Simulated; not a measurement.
# GeH4O3, SMILES [OH][GeH]([OH])[OH]: a single point from an input written key by key

Computed with the DFT code, driven from Python.

`geh4o3.py`:
```python
"""GeH4O3 through the session interface."""

import dft
import numpy as np

DECK = """
crystal:
  periodic: [false, false, false]
  atoms:
    - { symbol: O, position_ang: [-0.5233, 1.2387, -1.3079] }
    - { symbol: Ge, position_ang: [0.003, 0.212, -0.008] }
    - { symbol: O, position_ang: [1.707, -0.1495, -0.2718] }
    - { symbol: O, position_ang: [-0.8593, -1.2965, -0.0233] }
    - { symbol: H, position_ang: [-1.5124, 1.4694, -1.1033] }
    - { symbol: H, position_ang: [-0.1793, 0.9422, 1.3563] }
    - { symbol: H, position_ang: [2.0251, -0.6829, 0.5388] }
    - { symbol: H, position_ang: [-0.5685, -1.7904, 0.7634] }
basis:
  gaussian: { orbitals: def2-SVP }
hamiltonian:
  xc: pbe0
output:
  forces: true
"""


def main() -> None:
    session = dft.Session.from_yaml(DECK)
    rep = session.plan(threads=1).execute().report

    print("reference energy %16.6f eV" % rep["reference_energy_ev"])
    print("total energy     %16.6f eV" % rep["free_energy_ev"])
    print("occupied orbitals outside the frozen core (up, down):", rep["n_occupied"], " frozen:", rep["n_frozen"], " virtual:", rep["n_virtual"])
    symbols = ["O", "Ge", "O", "O", "H", "H", "H", "H"]
    state = rep["mean_field"]["state"]
    print(f"mean field: {state['energy']['hartree']:.7f} Ha, <S^2> = {abs(state['spin_squared']):.4f}, stability: {state.get('stability', {}).get('kind')}")

    forces = np.array(rep["forces_ev_ang"])
    print("largest force", round(float(np.linalg.norm(forces, axis=1).max()), 4), "eV/A, rms", round(float(np.sqrt((forces ** 2).mean())), 4))
    charges = rep["charge_distribution"]
    print("dipole moment", round(4.803205 * float(np.linalg.norm(charges["dipole_moment_e_ang"])), 3), "D")
    print("Mulliken:", [(s, round(q, 3)) for s, q in zip(symbols, charges["mulliken_charges_e"])])


if __name__ == "__main__":
    main()
```

`python geh4o3.py` gives:
```text
reference energy    -62700.233414 eV
total energy        -62700.233414 eV
occupied orbitals outside the frozen core (up, down): [30, 30]  frozen: 0  virtual: [64, 64]
mean field: -2304.1910782 Ha, <S^2> = 0.0000, stability: minimum
largest force 3.1795 eV/A, rms 1.2047
dipole moment 3.619 D
Mulliken: [('O', -0.449), ('Ge', 0.848), ('O', -0.458), ('O', -0.43), ('H', 0.228), ('H', -0.135), ('H', 0.208), ('H', 0.189)]
```

Reading the output:
- Total energies depend on the basis set; only differences at equal settings carry meaning.
- The geometry is a force-field or estimated start, not a minimum of this method, and the basis set is short of its limit.
- Timing: 4 s on 1 thread of Arm Neoverse V1 (shared host), peak memory 0.22 GiB.
